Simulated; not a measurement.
# GaH3SO2: geometry optimisation

Aim: relax GaH3SO2 at this level.

Method: RKS PBE-D4/def2-SVP; program: unnamed code.

### 1 Where the work starts

7 atoms, charge 0, spin multiplicity 1.

Atoms are counted from 1 here; the program's logs count them from 0.

Bond lengths: O1–Ga2 1.795 Å, O1–H5 0.974 Å, Ga2–O3 1.793 Å, Ga2–S4 2.224 Å, O3–H6 0.975 Å, S4–H7 1.363 Å. Angles: Ga2–O1–H5 112.3°, O1–Ga2–O3 113.4°, O1–Ga2–S4 124.4°, O3–Ga2–S4 122.2°, Ga2–O3–H6 112.0°, Ga2–S4–H7 92.8°.

Geometry (Å):

```
O    -1.5216   -0.9462   -0.1767
Ga   -0.0153   -0.0869    0.2874
O     0.3583   -0.1983    2.0375
S     1.2890    1.0197   -1.1344
H    -1.6998   -0.8885   -1.1328
H     1.1750    0.2809    2.2678
H     0.4756    0.7513   -2.1944
```

### 2 Relaxation

Input file input.yaml:

```yaml
crystal:
  periodic: [false, false, false]
  atoms:
    - { symbol: O, position_ang: [-1.521617, -0.946231, -0.176733] }
    - { symbol: Ga, position_ang: [-0.01529, -0.086885, 0.287395] }
    - { symbol: O, position_ang: [0.358331, -0.198309, 2.037493] }
    - { symbol: S, position_ang: [1.288977, 1.019739, -1.134434] }
    - { symbol: H, position_ang: [-1.699812, -0.88846, -1.132791] }
    - { symbol: H, position_ang: [1.175034, 0.280876, 2.267772] }
    - { symbol: H, position_ang: [0.475578, 0.75127, -2.194402] }
basis:
  gaussian: { orbitals: def2-SVP }
hamiltonian:
  xc: pbe
  dispersion: d4
output:
  forces: true
relax:
  f_tol: 0.003
  max_steps: 120
```

Command:

```bash
$ dft run input.yaml --threads 1 --pin off --max-ram 2560MiB --backend cpu --events-out ev --progress --plain --runs-dir out
```

The program printed, shortened:

```text
Warning: RAYON_NUM_THREADS=1 ignored (pool sized by the plan → 1); use --threads N
[...]
Functional definition: PBE
[...]
1020 factors; their error is unknown
[...]
mean field -67328.57003146 eV, -2474.2793117121 hartree, gradient 3.6e-5 eV, S^2 0.000000; 0 other end points of the search recorded, 0 dependent functions left out
[...]
reference -67328.57006658 eV, -2474.2793130028 hartree; 33, 33 occupied and 60, 60 virtual orbitals, 1020 factors
relax step   1: F+E_penalty+E_count = -67328.71381236 eV  Δ(F+E_penalty+E_count) = +0.000e0 eV  max|allowed force component| = 6.275e-3 eV/Å  Δτ_max = 0.0000 Å  (28 SCF iters, accepted)
[...]
relax step   3: F+E_penalty+E_count = -67328.71382839 eV  Δ(F+E_penalty+E_count) = -8.479e-6 eV  max|allowed force component| = 3.905e-3 eV/Å  Δτ_max = 0.0010 Å  (19 SCF iters, accepted)
[...]
relax step   5: F+E_penalty+E_count = -67328.71384189 eV  Δ(F+E_penalty+E_count) = -5.665e-6 eV  max|allowed force component| = 3.766e-3 eV/Å  Δτ_max = 0.0026 Å  (22 SCF iters, accepted)
[...]
relax step   7: F+E_penalty+E_count = -67328.71385311 eV  Δ(F+E_penalty+E_count) = -5.160e-6 eV  max|allowed force component| = 4.628e-3 eV/Å  Δτ_max = 0.0039 Å  (23 SCF iters, accepted)
[...]
relax step   8: F+E_penalty+E_count = -67328.71376880 eV  Δ(F+E_penalty+E_count) = +8.431e-5 eV  max|allowed force component| = 6.997e-2 eV/Å  Δτ_max = 0.0013 Å  (23 SCF iters, rejected (line search))
[...]
relax step   9: F+E_penalty+E_count = -67328.71385546 eV  Δ(F+E_penalty+E_count) = -2.345e-6 eV  max|allowed force component| = 1.434e-3 eV/Å  Δτ_max = 0.0007 Å  (19 SCF iters, accepted)
1020 factors; their error is unknown
[...]
mean field -67328.57008538 eV, -2474.2793136938 hartree, gradient 4.7e-5 eV, S^2 0.000000; 1 other end points of the search recorded, 0 dependent functions left out
[...]
reference -67328.57012050 eV, -2474.2793149843 hartree; 33, 33 occupied and 60, 60 virtual orbitals, 1020 factors
Total energy: -67328.71389057 eV, -2474.2845984372 hartree
Atom 0 at    -1.519224    -0.952258    -0.177650 Å, force     0.000936     0.000164     0.000892 eV/Å
Atom 1 at    -0.017171    -0.086323     0.288123 Å, force     0.000569     0.000745    -0.001434 eV/Å
Atom 2 at     0.359459    -0.199021     2.037393 Å, force    -0.000012     0.000298     0.000906 eV/Å
Atom 3 at     1.281960     1.030702    -1.131254 Å, force    -0.001304    -0.000590    -0.000542 eV/Å
Atom 4 at    -1.705442    -0.880279    -1.131193 Å, force    -0.000380    -0.000026    -0.000634 eV/Å
Atom 5 at     1.176844     0.279532     2.266499 Å, force    -0.000410    -0.000673    -0.000209 eV/Å
Atom 6 at     0.484775     0.739647    -2.197619 Å, force     0.000600     0.000080     0.001021 eV/Å
Dipole moment:     0.140199     0.174243    -0.415888 e Å
```

Run time: 18 s. Hardware: 1 thread of Intel Xeon Platinum 8488C (Sapphire Rapids), shared host; peak memory 0.15 GiB.

Energy and force along the way:

```csv
step,energy from step 1 (eV),largest force component (eV/Å)
1,0.0000,0.0063
2,0.0000,0.0079
3,0.0000,0.0039
4,0.0000,0.0015
5,0.0000,0.0038
6,0.0000,0.0053
7,0.0000,0.0046
8,0.0000,0.0700
9,0.0000,0.0014
```

Bond lengths before and after, largest changes first:

| bond | before (Å) | after (Å) | change (Å) |
| --- | --- | --- | --- |
| Ga2–S4 | 2.224 | 2.225 | +0.001 |
| Ga2–O3 | 1.793 | 1.793 | -0.000 |
| S4–H7 | 1.363 | 1.363 | +0.000 |
| O1–H5 | 0.974 | 0.974 | -0.000 |
| O3–H6 | 0.975 | 0.974 | -0.000 |
| O1–Ga2 | 1.795 | 1.795 | +0.000 |

### 3 What came out

```
             quantity      value
        energy gained  0.0000 eV
root mean square move    0.009 Å
        dipole moment     2.27 D
```

What this shows: Bond lengths: O1–Ga2 1.795 Å, O1–H5 0.974 Å, Ga2–O3 1.793 Å, Ga2–S4 2.225 Å, O3–H6 0.974 Å, S4–H7 1.363 Å. Angles: Ga2–O1–H5 112.2°, O1–Ga2–O3 113.5°, O1–Ga2–S4 124.4°, O3–Ga2–S4 122.1°, Ga2–O3–H6 112.0°, Ga2–S4–H7 92.9°. No frequencies were computed here.
